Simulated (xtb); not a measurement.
# CH6BrNSi (SMILES N[SiH2]CBr) at GFN2-xTB

Aim: a geometry optimisation of CH6BrNSi. 

Program for the calculation: xtb 6.7.1 later snapshot.

7 further runs of the same task are left out: 7 set aside as unsound or not needed.

**1. The molecule**

CH6BrNSi has 10 atoms, charge 0, and is taken as a singlet. As SMILES, `N[SiH2]CBr`. All atoms were displaced at random from a relaxed shape. The run starts from this shape.

Bond lengths: N1–Si2 1.813 Å, Si2–C3 1.838 Å, C3–Br4 2.077 Å, N1–H5 1.003 Å, N1–H6 1.014 Å, Si2–H7 1.461 Å, Si2–H8 1.515 Å, C3–H9 1.090 Å, C3–H10 1.132 Å. Some angles: N1–Si2–C3 115.2°, Si2–C3–Br4 110.0°, N1–Si2–H7 106.4°, N1–Si2–H8 105.3°, C3–Si2–H7 105.0°, C3–Si2–H8 108.8°, Si2–N1–H5 117.5°, Si2–N1–H6 106.8°, Si2–C3–H9 116.2°, Si2–C3–H10 109.3°.

**2. A structure relaxation at GFN2-xTB**

File input.xyz:

```xyz
10
start
N     -1.42704000     0.28098000    -0.97554000
Si    -0.40087000    -0.62269000     0.21554000
C      1.14298000     0.23361000     0.72687000
Br     2.29394000     0.68166000    -0.94319000
H     -1.06844000     0.39111000    -1.90531000
H     -1.89038000     1.02130000    -0.46095000
H      0.04618000    -1.83670000    -0.46383000
H     -1.27927000    -0.81679000     1.43442000
H      1.01669000     1.15693000     1.29226000
H      1.80570000    -0.49188000     1.28813000
```

Started as:

```
$ xtb input.xyz -u 0 -o tight | tee xtb.out
```

Log:

```text
* xtb version 6.7.1
[...]
          :  # basis functions                  34          :
[...]
          :  # electrons                        26          :
[...]
          :  Hamiltonian                  GFN2-xTB          :
[...]
          :  net charge                          0          :
          :  unpaired electrons                  0          :
[...]
   *** convergence criteria satisfied after 15 iterations ***
[...]
   *** GEOMETRY OPTIMIZATION CONVERGED AFTER 14 ITERATIONS ***
[...]
   *** convergence criteria satisfied after 3 iterations ***
[...]
         ::                     SUMMARY                     ::
         :::::::::::::::::::::::::::::::::::::::::::::::::::::
         :: total energy             -13.942111437217 Eh    ::
         :: gradient norm              0.000102241661 Eh/a0 ::
         :: HOMO-LUMO gap              4.811603606024 eV    ::
         ::.................................................::
         :: SCC energy               -14.065725304118 Eh    ::
         :: -> isotropic ES            0.030209576102 Eh    ::
         :: -> anisotropic ES          0.003151747017 Eh    ::
         :: -> anisotropic XC          0.000993684222 Eh    ::
         :: -> dispersion             -0.006276882581 Eh    ::
         :: repulsion energy           0.123613866902 Eh    ::
         :: add. restraining           0.000000000000 Eh    ::
         :: total charge              -0.000000000000 e     ::
         :::::::::::::::::::::::::::::::::::::::::::::::::::::
[...]
        13        2.0000           -0.3850138             -10.4768 (HOMO)
        14                         -0.2081906              -5.6652 (LUMO)
[...]
     #   Z          covCN         q      C6AA      α(0)
     1   7          2.541    -0.400    30.409     8.190
     2  14          3.672     0.486    97.686    18.939
     3   6          3.634    -0.088    22.596     6.841
     4  35          1.058    -0.229   191.443    22.309
     5   1          0.861     0.173     1.253     1.753
     6   1          0.861     0.163     1.314     1.796
     7   1          0.919    -0.074     4.726     3.400
     8   1          0.919    -0.094     5.362     3.621
     9   1          0.926     0.032     2.562     2.503
    10   1          0.926     0.031     2.578     2.511
[...]
     #   Z sym  total        # sym  WBO       # sym  WBO       # sym  WBO
 ---------------------------------------------------------------------------
     1   7      3.214 --     2      1.191     6      0.960     5      0.956
     2  14      3.807 --     1      1.191     7      0.887     8      0.880
                             3      0.818
     3   6      3.893 --    10      0.992     9      0.990     4      0.986
                             2      0.818
     4  35      1.017 --     3      0.986
     5   1      0.970 --     1      0.956
     6   1      0.973 --     1      0.960
     7   1      0.995 --     2      0.887
     8   1      0.991 --     2      0.880
     9   1      0.999 --     3      0.990
    10   1      0.999 --     3      0.992
 ---------------------------------------------------------------------------
[...]
molecular dipole:
                 x           y           z       tot (Debye)
 q only:       -1.054      -0.214       0.320
   full:       -1.023      -0.074       0.915       3.494
molecular quadrupole (traceless):
[...]
          | TOTAL ENERGY              -13.942111437217 Eh   |
          | GRADIENT NORM               0.000102241661 Eh/α |
          | HOMO-LUMO GAP               4.811603606024 eV   |
           -------------------------------------------------
[...]
```

Standard error:

```text
normal termination of xtb
```

Wall time 0.13 s (1 thread of Arm Neoverse N1, shared host).

The path in brief:

| step | energy from the first frame kept (eV) |
| --- | --- |
| 0 | 0.0000 |
| 1 | -0.3587 |
| 2 | -0.4479 |
| 3 | -0.4669 |
| 4 | -0.4697 |
| 5 | -0.4705 |
| 6 | -0.4701 |
| 7 | -0.4709 |
| 8 | -0.4710 |
| 9 | -0.4711 |
| 10 | -0.4711 |
| 11 | -0.4712 |
| 12 | -0.4712 |
| 13 | -0.4712 |

After the run. Bond lengths: N1–Si2 1.714 Å, Si2–C3 1.923 Å, C3–Br4 1.957 Å, N1–H5 1.008 Å, N1–H6 1.007 Å, Si2–H7 1.460 Å, Si2–H8 1.461 Å, C3–H9 1.088 Å, C3–H10 1.087 Å. Some angles: N1–Si2–C3 113.8°, Si2–C3–Br4 109.5°, N1–Si2–H7 106.7°, N1–Si2–H8 107.5°, C3–Si2–H7 106.7°, C3–Si2–H8 106.3°, Si2–N1–H5 119.4°, Si2–N1–H6 120.5°, Si2–C3–H9 113.4°, Si2–C3–H10 113.4°.

**3. What came out**

At GFN2-xTB:

| quantity | value |
| --- | --- |
| total energy at the end | -13.94211 Eh |
| dipole moment | 3.49 D |
| HOMO energy | -10.48 eV |
| LUMO energy | -5.67 eV |
| HOMO–LUMO gap | 4.81 eV |
| dispersion energy | -16.48 kJ/mol |
| mean polarisability (D4 model) | 71.9 bohr³ |

What this shows: At the final geometry: Bond lengths: N1–Si2 1.714 Å, Si2–C3 1.923 Å, C3–Br4 1.957 Å, N1–H5 1.008 Å, N1–H6 1.007 Å, Si2–H7 1.460 Å, Si2–H8 1.461 Å, C3–H9 1.088 Å, C3–H10 1.087 Å. Some angles: N1–Si2–C3 113.8°, Si2–C3–Br4 109.5°, N1–Si2–H7 106.7°, N1–Si2–H8 107.5°, C3–Si2–H7 106.7°, C3–Si2–H8 106.3°, Si2–N1–H5 119.4°, Si2–N1–H6 120.5°, Si2–C3–H9 113.4°, Si2–C3–H10 113.4°. The optimisation took 14 steps and changed the energy by -0.471 eV. Mulliken charges run from -0.40 on N1 to +0.49 on Si2.
